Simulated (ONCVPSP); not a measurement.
**An ONCV potential for Cl, from input to tests**

Aim: build the potential from the settings below, then test how well it stands in for the atom: other configurations, scattering, ghost states and the plane-wave cutoff that it needs.

Method: ONCVPSP 4.0.1.1 (patched build), PBE, scalar-relativistic.

## (1) The design

The settings as typed:

```
element                 : chlorine (Cl, Z = 17)
type                    : optimised norm-conserving Vanderbilt (ONCV)
frozen core             : [Ne]
valence charge          : 7
reference configuration : 3s1.5 3p5.5
partial waves           : 3s: rc 1.25 bohr, ncon 3, nbas 7, qcut 4.1 1/bohr, 2 projectors, debl 2.7 Ha; 3p: rc 1.25 bohr, ncon 4, nbas 7, qcut 6.1 1/bohr, 2 projectors, debl 3 Ha; d scattering state at 0.08 Ha: rc 1.30 bohr, ncon 5, nbas 8, qcut 7.3 1/bohr, 2 projectors, debl 1.2 Ha
local potential         : polynomial inside 0.95 bohr (lpopt 3, dvloc0 1 Ha)
core correction         : Teter function, fcfact 2.75, rcfact 1.1
```

## (2) Generation

Cl.dat

```
# ATOM AND REFERENCE CONFIGURATION
# atsym  z   nc   nv     iexc    psfile
  Cl 17.00    3    2        4      upf
#
#   n    l    f
    1    0    2.00
    2    0    2.00
    2    1    6.00
    3    0    1.50
    3    1    5.50
#
# PSEUDOPOTENTIAL AND OPTIMIZATION
# lmax
    2
#
#   l,   rc,      ep,       ncon, nbas, qcut
    0    1.25    0.00    3    7    4.10
    1    1.25    0.00    4    7    6.10
    2    1.30    0.08    5    8    7.30
#
# LOCAL POTENTIAL
# lloc, lpopt,  rc(5),   dvloc0
    4    3    0.95    1.00
#
# VANDERBILT-KLEINMAN-BYLANDER PROJECTORs
# l, nproj, debl
    0    2    2.70
    1    2    3.00
    2    2    1.20
#
# MODEL CORE CHARGE
# icmod, fcfact, rcfact
    3    2.75    1.10
#
# LOG DERIVATIVE ANALYSIS
# epsh1, epsh2, depsh
   -2.00    5.00    0.02
#
# OUTPUT GRID
# rlmax, drl
    6.00    0.01
#
# TEST CONFIGURATIONS
# ncnf
    4
# nvcnf
#   n    l    f
    2
    3    0    2.00
    3    1    5.00
#
    2
    3    0    2.00
    3    1    4.00
#
    2
    3    0    2.00
    3    1    3.00
#
    2
    3    0    1.00
    3    1    6.00
#
```

On the command line:

```sh
$ oncvpsp.x < Cl.dat > Cl.out
```

Output in Cl.out (without the consistency checks and plot data):

```text
ONCVPSP  (Optimized Norm-Conservinng Vanderbilt PSeudopotential)
scalar-relativistic version 4.0.1.1, modified

#   n    l    f        energy (Ha)
    1    0    2.00    -1.0113440E+02
    2    0    2.00    -9.3118291E+00
    2    1    6.00    -7.0673283E+00
    3    0    1.50    -7.7266136E-01
    3    1    5.50    -3.2601107E-01

Reference configufation results
  iterations    23
  all-electron total energy (Ha)   -4.61210504D+02

Begin loop to  construct optimized pseudo wave functions
and semi-local pseudopoentials for all angular momenta

   Wellstate for l =  0  n =  5
     eigenvalue =   1.9273
     asymptotic potential =   2.4273
     half-point radius =  3.5966

Calculating optimized projector #   1

 for l=   0

    Fraction of norm inside rc  0.345327
    Optimizing pswf for qcut=   4.11 a_B^-1,  ecut=   8.45 Ha
    Residual kinetic energy error=  1.79D-02 Ha

    Energy error per electron        Cutoff
         Ha          eV             Ha
         0.01000     0.27211       10.16
         0.00100     0.02721       73.99
         0.00010     0.00272      119.10

Calculating optimized projector #   2

 for l=   0

    Fraction of norm inside rc  0.074152
    Optimizing pswf for qcut=   4.11 a_B^-1,  ecut=   8.45 Ha
    Residual kinetic energy error=  2.09D-02 Ha

    Energy error per electron        Cutoff
         Ha          eV             Ha
         0.01000     0.27211       10.02
         0.00100     0.02721       30.30
         0.00010     0.00272      117.95

   Wellstate for l =  1  n =  5
     eigenvalue =   2.6740
     asymptotic potential =   3.1740
     half-point radius =  3.2514

Calculating optimized projector #   1

 for l=   1

    Fraction of norm inside rc  0.238600
    Optimizing pswf for qcut=   6.12 a_B^-1,  ecut=  18.70 Ha
    Residual kinetic energy error=  1.09D-04 Ha

    Energy error per electron        Cutoff
         Ha          eV             Ha
         0.01000     0.27211        5.29
         0.00100     0.02721       10.97
         0.00010     0.00272       19.12
         0.00001     0.00027       53.28

Calculating optimized projector #   2

 for l=   1

    Fraction of norm inside rc  0.089871
    Optimizing pswf for qcut=   6.12 a_B^-1,  ecut=  18.70 Ha
    Residual kinetic energy error=  3.35D-03 Ha

    Energy error per electron        Cutoff
         Ha          eV             Ha
         0.01000     0.27211        7.54
         0.00100     0.02721       74.63
         0.00010     0.00272      126.10
         0.00001     0.00027      146.21

   Wellstate for l =  2  n =  3
     eigenvalue =   0.0800
     asymptotic potential =   0.5800
     half-point radius = 21.6621

   Wellstate for l =  2  n =  4
     eigenvalue =   1.2800
     asymptotic potential =   1.7800
     half-point radius =  3.5817

Calculating optimized projector #   1

 for l=   2

    Fraction of norm inside rc  0.005321
    Optimizing pswf for qcut=   7.31 a_B^-1,  ecut=  26.69 Ha
    Residual kinetic energy error=  8.20D-05 Ha

    Energy error per electron        Cutoff
         Ha          eV             Ha
         0.01000     0.27211        3.90
         0.00100     0.02721       14.49
         0.00010     0.00272       25.80
         0.00001     0.00027       93.52

Calculating optimized projector #   2

 for l=   2

    Fraction of norm inside rc  0.185309
    Optimizing pswf for qcut=   7.31 a_B^-1,  ecut=  26.69 Ha
    Residual kinetic energy error=  6.44D-03 Ha

    Energy error per electron        Cutoff
         Ha          eV             Ha
         0.01000     0.27211       24.84
         0.00100     0.02721       34.50
         0.00010     0.00272       88.01
         0.00001     0.00027      163.08

Construct Vanderbilt / Kleinmman-Bylander projectors

B matrix Hermiticity error, ll=   0
   1   2   -1.6736E-04

  Orthonormal projector coefficients  9.5038E+00  2.4628E+00

B matrix Hermiticity error, ll=   1
   1   2   -1.6747E-04

  Orthonormal projector coefficients  9.5281E+00  2.0400E+00

B matrix Hermiticity error, ll=   2
   1   2    7.3042E-06

  Orthonormal projector coefficients -2.9456E+01 -2.9823E+00

Model core correction analysis
  based on d2Exc/dn_idn_j

d2excae - all-electron derivatives

   -3.579917D-02   -2.956423D-02
   -2.956502D-02   -2.716986D-02

d2excps - pseudofunction derivatives with no core correction

   -3.788319D-02   -3.086625D-02
   -3.086783D-02   -2.819272D-02

rms 2nd derivative error    1.481715E-03

rmatch, rhocmatch    0.8296    2.9577

Teter function model core charge with specified parameters

d2excps - pseudofunction derivatives with core correction

   -3.621015D-02   -3.029160D-02
   -3.029262D-02   -2.790738D-02

rms 2nd derivative error    6.654514E-04

Pseudoatom total energy  -14.716177

Diagnostic tests using Vanderbilt-Kleinman-Bylander pseudopotentials
  1 or more projectors used as specified by nproj input data

   l    rcore       rmatch      e in        delta e   norm test  slope test

   0   1.2534953   1.2915542  -0.7726614   0.0001480   1.0000885   1.0095052
   0   1.2534953   1.2915542   1.9273386   0.0004394   1.0003095   1.0003095

   1   1.2534953   1.2915542  -0.3260111   0.0000030   1.0000415   1.0000145
   1   1.2534953   1.2915542   2.6739889   0.0000130   1.0002522   1.0002522

   2   1.3070993   1.3467857   0.0800000   0.0000140   1.0000713   1.0000713
   2   1.3070993   1.3467857   1.2800000   0.0000154   1.0001272   1.0001272

 Testing for bound ghosts
   n   l    E NL Schr. Eq   E Basis Diag.   E Cutoff

   1   0       -0.772513       -0.761367    118.69

   2   1       -0.326008       -0.289197    140.21

 Testing for highly-localized positive-energy ghosts
       l    <radius>/rc     E Basis Diag.   E Cutoff

       0        0.786480        8.238416    118.69  WARNING - GHOST(+)

Test configuration 0

   n   l     f        eae           eps        diff
   1   0  2.0000 -101.13439583
   2   0  2.0000   -9.31182911
   2   1  6.0000   -7.06732831
   3   0  1.5000   -0.77266136   -0.77251339    1.48D-04
   3   1  5.5000   -0.32601107   -0.32600808    2.99D-06

    Total energies and differences
      AE_ref= -4.61210504D+02  AE_tst= -4.61210504D+02  dif=  0.00D+00
      PS_ref= -1.47161771D+01  PS_tst= -1.47161771D+01  dif=  7.11D-15
      PSP excitation error= -7.11D-15

Test configuration 1

   n   l     f        eae           eps        diff
   1   0  2.0000 -101.10868280
   2   0  2.0000   -9.28644538
   2   1  6.0000   -7.04225176
   3   0  2.0000   -0.76041725   -0.76011193    3.05D-04
   3   1  5.0000   -0.31586689   -0.31585402    1.29D-05

    Total energies and differences
      AE_ref= -4.61210504D+02  AE_tst= -4.61433302D+02  dif= -2.23D-01
      PS_ref= -1.47161771D+01  PS_tst= -1.49388719D+01  dif= -2.23D-01
      PSP excitation error= -1.04D-04

Test configuration 2

   n   l     f        eae           eps        diff
   1   0  2.0000 -101.58997250
   2   0  2.0000   -9.75782389
   2   1  6.0000   -7.51474620
   3   0  2.0000   -1.17943899   -1.17900642    4.33D-04
   3   1  4.0000   -0.71388463   -0.71367346    2.11D-04

    Total energies and differences
      AE_ref= -4.61210504D+02  AE_tst= -4.60923400D+02  dif=  2.87D-01
      PS_ref= -1.47161771D+01  PS_tst= -1.44290107D+01  dif=  2.87D-01
      PSP excitation error= -6.22D-05

Test configuration 3

   n   l     f        eae           eps        diff
   1   0  2.0000 -102.16287788
   2   0  2.0000  -10.31132582
   2   1  6.0000   -8.07035097
   3   0  2.0000   -1.65066312   -1.64977606    8.87D-04
   3   1  3.0000   -1.16439521   -1.16347291    9.22D-04

    Total energies and differences
      AE_ref= -4.61210504D+02  AE_tst= -4.59988241D+02  dif=  1.22D+00
      PS_ref= -1.47161771D+01  PS_tst= -1.34942863D+01  dif=  1.22D+00
      PSP excitation error=  3.72D-04

Test configuration 4

   n   l     f        eae           eps        diff
   1   0  2.0000 -101.15939060
   2   0  2.0000   -9.33659213
   2   1  6.0000   -7.09176892
   3   0  1.0000   -0.78450552   -0.78452593   -2.04D-05
   3   1  6.0000   -0.33585091   -0.33586474   -1.38D-05

    Total energies and differences
      AE_ref= -4.61210504D+02  AE_tst= -4.60986679D+02  dif=  2.24D-01
      PS_ref= -1.47161771D+01  PS_tst= -1.44923818D+01  dif=  2.24D-01
      PSP excitation error=  2.96D-05
```

Wall time 4.6 s (1 thread of Neoverse-N1, shared host).

All-electron and pseudo partial waves u(r) = r·R(r), from the program's wave files:

| r (bohr) | 3p AE | 3p PS |
| --- | --- | --- |
| 0.065 | -0.1097 | 0.0042 |
| 0.130 | -0.2585 | 0.0167 |
| 0.195 | -0.3455 | 0.0372 |
| 0.260 | -0.3601 | 0.0653 |
| 0.325 | -0.3169 | 0.1006 |
| 0.390 | -0.2349 | 0.1423 |
| 0.455 | -0.1305 | 0.1896 |
| 0.520 | -0.0162 | 0.2416 |
| 0.585 | 0.0993 | 0.2971 |
| 0.650 | 0.2102 | 0.3546 |
| 0.715 | 0.3129 | 0.4128 |
| 0.780 | 0.4053 | 0.4704 |
| 0.845 | 0.4868 | 0.5259 |
| 0.910 | 0.5571 | 0.5783 |
| 0.975 | 0.6166 | 0.6264 |
| 1.040 | 0.6655 | 0.6691 |
| 1.105 | 0.7045 | 0.7053 |
| 1.170 | 0.7343 | 0.7344 |
| 1.235 | 0.7559 | 0.7558 |
| 1.300 | 0.7701 | 0.7701 |
| 1.365 | 0.7778 | 0.7778 |
| 1.430 | 0.7800 | 0.7800 |
| 1.495 | 0.7773 | 0.7773 |
| 1.560 | 0.7706 | 0.7706 |
| 1.625 | 0.7604 | 0.7604 |
| 1.690 | 0.7475 | 0.7475 |

Densities times 4π (e/bohr³); a dash where the program caps the true core:

| r (bohr) | pseudo valence | true core | model core |
| --- | --- | --- | --- |
| 0.065 | 0.4979 | – | 8.004 |
| 0.195 | 0.6645 | – | 7.036 |
| 0.325 | 1.016 | – | 5.419 |
| 0.455 | 1.524 | – | 3.632 |
| 0.585 | 2.085 | – | 2.093 |
| 0.715 | 2.571 | 8.001 | 1.017 |
| 0.845 | 2.924 | 2.587 | 0.4029 |
| 0.975 | 3.123 | 0.8333 | 0.1231 |
| 1.105 | 3.108 | 0.2692 | 0.02578 |
| 1.235 | 2.833 | 0.087 | 0.0026 |
| 1.365 | 2.412 | 0.02821 | 1.942e-06 |
| 1.495 | 1.97 | 0.009206 | 0.0001657 |
| 1.625 | 1.566 | 0.003018 | 9.73e-05 |

## (3) Transferability, from the output's test configurations

Energies count from the reference configuration 3s1.5 3p5.5; the error is all-electron less pseudo.

```csv
valence configuration,charge,ΔE all-electron (eV),error AE − PS (meV)
3s2 3p5,0,-6.063,-2.8
3s2 3p4,+1,7.813,-1.7
3s2 3p3,+2,33.259,+10
3s1 3p6,0,6.091,+0.8
```

## (4) Scattering by logarithmic derivatives

Taken from the files of the generation run. The phase is arctan(r·R′/R) of the radial function R, unwrapped, with energies in Ha. A pole is an energy at which the radial function vanishes at the test radius. The pseudo phase is shifted by a multiple of π to meet the all-electron one at the reference energy. Levels narrower than the energy grid can be missing from the poles. The last column is the largest difference on the grid between −0.5 and +0.5 Ha.

```tsv
channel	radius (bohr)	reference (Ha)	poles AE	poles PS	window around the reference with phases within 0.05 rad (Ha)	largest difference near zero (rad)
s	1.27	-0.77	3.87	3.85	the whole range	0.000
p	1.27	-0.33	4.29	4.27	the whole range	0.000
d	1.32	0.08	3.52	3.52	the whole range	0.000
```

Phases (rad) along the scan:

| E (Ha) | s AE | s PS | d AE | d PS |
| --- | --- | --- | --- | --- |
| -1.98 | 0.204 | 0.202 | 1.003 | 1.003 |
| -1.62 | -0.104 | -0.105 | 0.925 | 0.925 |
| -1.26 | -0.419 | -0.419 | 0.819 | 0.819 |
| -0.90 | -0.688 | -0.687 | 0.667 | 0.667 |
| -0.54 | -0.893 | -0.893 | 0.445 | 0.445 |
| -0.18 | -1.044 | -1.044 | 0.129 | 0.129 |
| 0.18 | -1.155 | -1.155 | -0.260 | -0.260 |
| 0.54 | -1.240 | -1.240 | -0.628 | -0.628 |
| 0.90 | -1.305 | -1.305 | -0.906 | -0.906 |
| 1.26 | -1.358 | -1.358 | -1.098 | -1.098 |
| 1.62 | -1.401 | -1.401 | -1.232 | -1.232 |
| 1.98 | -1.438 | -1.438 | -1.329 | -1.329 |
| 2.34 | -1.469 | -1.469 | -1.404 | -1.404 |
| 2.70 | -1.497 | -1.497 | -1.464 | -1.464 |
| 3.06 | -1.522 | -1.522 | -1.514 | -1.514 |
| 3.42 | -1.544 | -1.545 | -1.559 | -1.559 |
| 3.78 | -1.566 | -1.567 | -1.601 | -1.601 |
| 4.14 | -1.586 | -1.588 | -1.641 | -1.641 |
| 4.50 | -1.605 | -1.609 | -1.682 | -1.683 |
| 4.86 | -1.624 | -1.631 | -1.727 | -1.728 |

## (5) Plane-wave cutoff and ghosts

From the same output: the cutoffs (Ha) at which the residual kinetic energy of the hardest occupied pseudo-wave falls to 1 and 0.1 mHa per electron are 74 Ha and 119 Ha.

The program's own ghost test: no bound ghost flagged; GHOST(+) flagged for s at 224.2 eV.

Cutoff (Ha) at which the first wave of each channel reaches a given error (Ha per electron):

| error | s | p | d |
| --- | --- | --- | --- |
| 1.0e-02 | 10.2 | 5.3 | 3.9 |
| 3.2e-03 | 33.3 | 6.6 | 8.6 |
| 1.0e-03 | 74.0 | 11.0 | 14.5 |
| 3.2e-04 | 86.5 | 15.9 | 20.2 |
| 1.0e-04 | 119.1 | 19.1 | 25.8 |

## (6) Summary of results

```
                                                quantity                 value
  cutoffs for 1 and 0.1 mHa per electron, occupied waves      74 Ha and 119 Ha
                                            bound ghosts            none found
                                          GHOST(+) flags           s at 224 eV
                            largest test error (AE − PS)  +10 meV, for 3s2 3p3
largest phase difference near zero energy, channels read             0.000 rad
 rms error of d²Exc/dn², without and with the model core     1.48 and 0.67 mHa
```

**Reading.** By total energies transferability is good: the largest error is 10 meV on 33.3 eV, for 3s2 3p3. The potential is very hard: the looser tolerance needs 74 Ha. At the looser tolerance the 3s wave is the slowest; 3p needs 11 Ha. It is free of bound ghosts as far as tested. Near zero energy the phases of the channels with partial waves agree within 0.001 rad. The program also flags highly localised states, GHOST(+) (s). All of this concerns the isolated atom, not yet a solid.
